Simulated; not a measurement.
# Zr4NbP4: one candidate of a structure search, part 4 of 4

Aim: relax a trial structure of Zr4NbP4 and see where it ends.

DFT PBE, scalar-relativistic, plane waves, PAW.

### 6 Results

The summary covers parts 1 to 4. Changes of volume or cell count from the first structure of part 1.

```
                              quantity                                                                       value
symmetry at the end (tolerance 0.05 Å)                                                 space group P-3m1 (No. 164)
                     conventional cell  a = 6.412 Å, b = 6.412 Å, c = 9.737 Å, α = 90.00°, β = 90.00°, γ = 120.00°
                                volume                                                               38.52 Å³/atom
     energy over the elements, black P                                                               +0.78 eV/atom
                       gap on the mesh                                                                none (metal)
                          total moment                                                                2.41 μB/cell
```

What this shows: The space group P-3m1 (No. 164) is kept, and the volume per atom grows by 113.9 % from the first guess. With a positive formation energy it can't be a ground state. No finished test with a distortion of lower symmetry is shown, so the end may be a saddle point. Where forces pass 15 eV/Å atoms stand far too close, the PAW spheres overlap strongly and those numbers are rough. Other magnetic orders were not searched.

Wall time of the runs with 9 atoms in the input, where recorded: PBE single point (2 runs), 7.9 to 20 s each; PBE cell relaxation (2 runs), 2.8 to 6.1 min each. They ran on one thread of Intel Xeon 6975P-C (Granite Rapids). Launch command: `dft run input.yaml --threads 1 --pin off --max-ram 2560MiB --backend cpu --events-out ev --progress --plain --runs-dir out`. Each time covers all that its run computed. The hosts were shared with other jobs. The program was a development build.
